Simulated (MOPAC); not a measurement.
# C5H4O3 (2-furoic acid) at PM6-DH2X

What is the vertical ionisation energy of C5H4O3 (2-furoic acid) at PM6-DH2X? 

The calculation is run with MOPAC 23.2.5.

2 further runs of the same task are left out: 2 set aside as unsound or not needed.

## (1) The system as given

C5H4O3: 12 atoms, total charge 0, spin state singlet. SMILES: `O=C(O)c1ccco1`. Geometry: optimised at PM6-DH2X. This is one conformer, not always the lowest.

Bond lengths: O1–C2 1.210 Å, C2–O3 1.373 Å, C2–C4 1.459 Å, C4–C5 1.379 Å, C5–C6 1.435 Å, C6–C7 1.376 Å, C4–O8 1.408 Å, C7–O8 1.387 Å, O3–H9 0.998 Å, C5–H10 1.077 Å, C6–H11 1.074 Å, C7–H12 1.070 Å. Some angles: O1–C2–O3 120.5°, O1–C2–C4 128.4°, O3–C2–C4 111.1°, C2–C4–C5 132.9°, C2–C4–O8 116.6°, C5–C4–O8 110.5°, C4–C5–C6 106.5°, C5–C6–C7 106.7°, C6–C7–O8 111.1°, C4–O8–C7 105.2°.

## (2) The harmonic vibrations at PM6-DH2X

File mol.mop:

```
THERMO SINGLET FORCE PM6-DH2X THREADS=1 AUX(PRECISION=6)
C5H4O3
O=C(O)c1ccco1
O      2.444174 1    -0.398947 1     1.136222 1
C      1.239580 1    -0.314764 1     1.216328 1
O      0.608670 1    -0.473786 1     2.425773 1
C      0.276346 1    -0.051113 1     0.152036 1
C      0.411542 1     0.173112 1    -1.201554 1
C     -0.913082 1     0.371254 1    -1.715907 1
C     -1.773196 1     0.256044 1    -0.647833 1
O     -1.080527 1    -0.004882 1     0.525617 1
H      1.256434 1    -0.654931 1     3.163474 1
H      1.325665 1     0.197042 1    -1.771186 1
H     -1.160479 1     0.569933 1    -2.742281 1
H     -2.832344 1     0.318229 1    -0.506622 1
```

Started as:

```bash
$ mopac mol.mop
```

mol.out:

```text
MOPAC v23.2.5
PM6-DH2X CALCULATION RESULTS
[...]
           Empirical Formula: C5 H4 O3  =    12 atoms
      MOLECULAR POINT GROUP   :   Cs
[...]
 DIPOLE           X         Y         Z       TOTAL
 POINT-CHG.     2.229    -1.941     0.000     2.956
 HYBRID        -0.091     0.788     0.000     0.793
 SUM            2.138    -1.153     0.000     2.429
          GRADIENT NORM =   0.10318
[...]
          ZERO POINT ENERGY      48.529 KCAL/MOL
[...]
 FREQUENCY            50.55         C  5 -- C  7         +16.8% (409.4%)      0.0%
[...]
 FREQUENCY           151.47         C  4 -- C  7         +11.0% (289.5%)      0.1%
[...]
 FREQUENCY          2548.72         O  3 -- H  9         +99.5% ( 99.6%)     97.9%
[...]
 FREQUENCY          2761.78         C  7 -- H 12         +83.0% ( 93.8%)    100.0%
[...]
 FREQUENCY          2769.79         C  5 -- H 10         +79.2% ( 91.0%)    100.0%
[...]
 FREQUENCY          2789.75         C  6 -- H 11         +84.9% ( 94.3%)    100.0%
[...]
   TEMP. (K)   PARTITION FUNCTION   H.O.F.    ENTHALPY  HEAT CAPACITY ENTROPY
                                   KCAL/MOL   CAL/MOLE    CAL/K/MOL  CAL/K/MOL
 298.00  VIB.     0.3304D+02                  2508.8684    18.5213    15.3695
         ROT.     0.2719D+06                   888.2803     2.9808    27.8472
         INT.     0.8983D+07                  3397.1487    21.5021    43.2167
         TRA.     0.1147D+28                  1480.4672     4.9680    40.0558
         TOT.                      -91.034    4877.6159    26.4701    83.2726
 200.00  VIB.     0.8620D+01                  1048.0949    11.3123     9.5210
         ROT.     0.1495D+06                   596.1613     2.9808    26.6585
[...]
           FORCE CONSTANT IN CARTESIAN COORDINATES (Millidynes/A)
    ATOM   CHEMICAL       X               Y               Z
   NUMBER   SYMBOL  FORCE CONSTANT  FORCE CONSTANT  FORCE CONSTANT
      1       O       13.639794        1.096665        0.380492
      2       C       15.267735        8.683536        2.409309
      3       O        4.502391        6.710161        0.431227
      4       C        8.373208       12.997168        1.817294
      5       C       10.013349       10.417579        2.044358
      6       C        8.684114       11.820521        2.019007
      7       C       11.314644        8.215655        1.925482
      8       O        6.699292        7.250183        0.965793
      9       H        1.369335        3.039208        0.155020
     10       H        3.429106        1.548038        0.367989
[...]
 * JOB ENDED NORMALLY *
[...]
```

It took 0.26 s on 1 thread of Arm Neoverse V1, shared host.

## (3) The doublet cation: a single-point energy at PM6-DH2X

File job.mop:

```
pm6-dh2x doublet 1scf disp charge=1 aux(precision=6) threads=1
C5H4O3

O 2.444174 1 -0.398947 1 1.136222 1
C 1.239580 1 -0.314764 1 1.216328 1
O 0.608670 1 -0.473786 1 2.425773 1
C 0.276346 1 -0.051113 1 0.152036 1
C 0.411542 1 0.173112 1 -1.201554 1
C -0.913082 1 0.371254 1 -1.715907 1
C -1.773196 1 0.256044 1 -0.647833 1
O -1.080527 1 -0.004882 1 0.525617 1
H 1.256434 1 -0.654931 1 3.163474 1
H 1.325665 1 0.197042 1 -1.771186 1
H -1.160479 1 0.569933 1 -2.742281 1
H -2.832344 1 0.318229 1 -0.506622 1
```

Started as:

```bash
$ mopac job.mop
```

job.out:

```text
MOPAC v23.2.5
PM6-DH2X CALCULATION RESULTS
[...]
           Empirical Formula: C5 H4 O3  =    12 atoms
      MOLECULAR POINT GROUP   :   Cs
[...]
     SCF FIELD WAS ACHIEVED
[...]
                              SUM =        132.25623 KCAL/MOL = FINAL HEAT OF FORMATION
          TOTAL ENERGY            =      -1530.43932 EV
          ELECTRONIC ENERGY       =      -5810.73189 EV
          CORE-CORE REPULSION     =       4280.29258 EV
          COSMO AREA              =        135.65 SQUARE ANGSTROMS
          COSMO VOLUME            =        124.12 CUBIC ANGSTROMS
          IONIZATION POTENTIAL    =         16.045007 EV
          ALPHA SOMO LUMO (EV)    =        -16.178 -7.112
          BETA  SOMO LUMO (EV)    =        -16.045 -9.206
          NO. OF ALPHA ELECTRONS  =         21
          NO. OF BETA  ELECTRONS  =         20
          MOLECULAR WEIGHT        =        112.0848         POINT GROUP:  Cs
[...]
                             CARTESIAN COORDINATES
   1    O        2.444174000    -0.398947000     1.136222000
   2    C        1.239580000    -0.314764000     1.216328000
   3    O        0.608670000    -0.473786000     2.425773000
   4    C        0.276346000    -0.051113000     0.152036000
   5    C        0.411542000     0.173112000    -1.201554000
   6    C       -0.913082000     0.371254000    -1.715907000
   7    C       -1.773196000     0.256044000    -0.647833000
   8    O       -1.080527000    -0.004882000     0.525617000
   9    H        1.256434000    -0.654931000     3.163474000
  10    H        1.325665000     0.197042000    -1.771186000
  11    H       -1.160479000     0.569933000    -2.742281000
  12    H       -2.832344000     0.318229000    -0.506622000
[...]
              NET ATOMIC CHARGES AND DIPOLE CONTRIBUTIONS
  ATOM NO.   TYPE          CHARGE      No. of ELECS.   s-Pop       p-Pop
    1          O          -0.324318        6.3243     1.86240     4.46192
    2          C           0.549658        3.4503     1.06519     2.38515
    3          O          -0.446626        6.4466     1.81997     4.62665
    4          C           0.199729        3.8003     1.16793     2.63234
    5          C          -0.101157        4.1012     1.13783     2.96333
    6          C          -0.145939        4.1459     1.14085     3.00509
    7          C           0.275709        3.7243     1.17835     2.54594
    8          O          -0.108536        6.1085     1.86415     4.24439
    9          H           0.377229        0.6228     0.62277
   10          H           0.246630        0.7534     0.75337
   11          H           0.243937        0.7561     0.75606
   12          H           0.233683        0.7663     0.76632
 DIPOLE           X         Y         Z       TOTAL
 POINT-CHG.    -4.513     1.186    -4.702     6.624
 HYBRID        -0.043    -0.100     0.593     0.603
 SUM           -4.556     1.087    -4.109     6.230
[...]
                    (S**2)  =    0.789709
[...]
 * JOB ENDED NORMALLY *
[...]
```

Run time: 0.04 s. Hardware: 1 thread of Arm Neoverse V1, shared host.

## (4) Results

At PM6-DH2X:

| quantity | value |
| --- | --- |
| run 2, PM6-DH2X: heat of formation | -91.0 kcal/mol |
| run 2, PM6-DH2X: lowest harmonic wavenumber | 51 cm⁻¹ |
| run 2, PM6-DH2X: highest harmonic wavenumber | 2790 cm⁻¹ |
| run 2, PM6-DH2X: zero-point energy | 203.0 kJ/mol |
| doublet cation: total energy | -56.24261 Eh |
| doublet cation: HOMO energy (over α and β) | -16.05 eV |
| doublet cation: LUMO energy (over α and β) | -9.21 eV |
| doublet cation: dispersion energy | -3.95 kJ/mol |
| doublet cation: heat of formation | 132.3 kcal/mol |
| doublet cation: ⟨S²⟩ | 0.790 |
| vertical ionisation energy (to the doublet cation) | 9.683 eV |

The vertical ionisation energy comes to 9.68 eV (934 kJ/mol). All 30 modes (run 2, PM6-DH2X) are real, so the shape is a minimum at this level.
